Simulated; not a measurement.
Debugging an atomisation energy of FIn (unnamed code through its Python package).

Run as a notebook:

In [1]:
```python
from collections import Counter

import dft as az
from ase import Atoms


def energy(molecule, charge=0, unpaired=0):
    calc = (
        molecule.calculation()
        .basis(gaussian='x2c-TZVPPall')
        .functional('PBE')
    )
    if charge:
        calc = calc.charge(charge)
    if unpaired:
        calc = calc.spin('collinear', total=unpaired)
    return calc.run().report['energy_ev']
```

In [2]:
```python
atoms = Atoms(['In', 'F'], positions=[
    (0.0, 0.0, 0.0),
    (0.0, 0.0, 2.005),
])
system = az.Crystal.molecule_from_ase(atoms)
```

In [3]:
```python
unpaired = {'In': 1, 'F': 1}
counts = Counter(site.symbol for site in system.cartesian_sites)
atom_energy = {s: energy(az.Crystal.molecule().atom(s, (0, 0, 0)), 0, unpaired[s]) for s in counts}
whole = energy(system, 0, 0)
for s, e in atom_energy.items():
    print(f'{s:2s} x{counts[s]}  {e:14.5f} eV')
print(f'FIn: {whole:.5f} eV')
split = sum(counts[s] * e for s, e in atom_energy.items()) - whole
print(f'atomisation energy (no zero-point term): {split:.3f} eV, {split / sum(counts.values()):.3f} eV an atom')
```
```text
Traceback (most recent call last):
  File "<cell 3>", line 3, in <module>
    atom_energy = {s: energy(az.Crystal.molecule().atom(s, (0, 0, 0)), 0, unpaired[s]) for s in counts}
                      ~~~~~~^^^^^^^^^^^^^^^^^^^^^^^^^^^^^^^^^^^^^^^^^^^^^^^^^^^^^^^^^^
  File "<cell 1>", line 17, in energy
    return calc.run().report['energy_ev']
           ~~~~~~~~~~~~~~~~~^^^^^^^^^^^^^
KeyError: 'energy_ev'
```

Why does it end like this?

The fault: the report has no such key (the free energy stands under free_energy_ev). Mended:

```diff
--- before
+++ after
@@
         calc = calc.spin('collinear', total=unpaired)
-    return calc.run().report['energy_ev']
+    return calc.run().report['free_energy_ev']
```

Notebook, run cell by cell (the value of a cell's last expression is shown):

```python
from collections import Counter

import dft as az
from ase import Atoms


def energy(molecule, charge=0, unpaired=0):
    calc = (
        molecule.calculation()
        .basis(gaussian='x2c-TZVPPall')
        .functional('PBE')
    )
    if charge:
        calc = calc.charge(charge)
    if unpaired:
        calc = calc.spin('collinear', total=unpaired)
    return calc.run().report['free_energy_ev']
```

```python
atoms = Atoms(['In', 'F'], positions=[
    (0.0, 0.0, 0.0),
    (0.0, 0.0, 2.005),
])
system = az.Crystal.molecule_from_ase(atoms)
```

```python
unpaired = {'In': 1, 'F': 1}
counts = Counter(site.symbol for site in system.cartesian_sites)
atom_energy = {s: energy(az.Crystal.molecule().atom(s, (0, 0, 0)), 0, unpaired[s]) for s in counts}
whole = energy(system, 0, 0)
for s, e in atom_energy.items():
    print(f'{s:2s} x{counts[s]}  {e:14.5f} eV')
print(f'FIn: {whole:.5f} eV')
split = sum(counts[s] * e for s, e in atom_energy.items()) - whole
print(f'atomisation energy (no zero-point term): {split:.3f} eV, {split / sum(counts.values()):.3f} eV an atom')
```

    In x1   -160019.69505 eV
    F  x1     -2714.55605 eV
    FIn: -162740.03405 eV
    atomisation energy (no zero-point term): 5.783 eV, 2.891 eV an atom

Total energies depend on the basis set; only differences at equal settings carry meaning. The geometry is a force-field or estimated start, not a minimum of this method, and the basis set is short of its limit. All parts are taken at fixed geometry, without zero-point energy. This functional overbinds, so such energies come out a few per cent too high (LDA far more). The spin-orbit lowering of heavy atoms is left out. The spin state was assumed, and another may lie lower. Timing: 3.2 s on 1 thread of Arm Neoverse V2, with other jobs on the host, peak memory 0.2 GiB.

(Lines on the test bed's own set-up are left out of the output.)
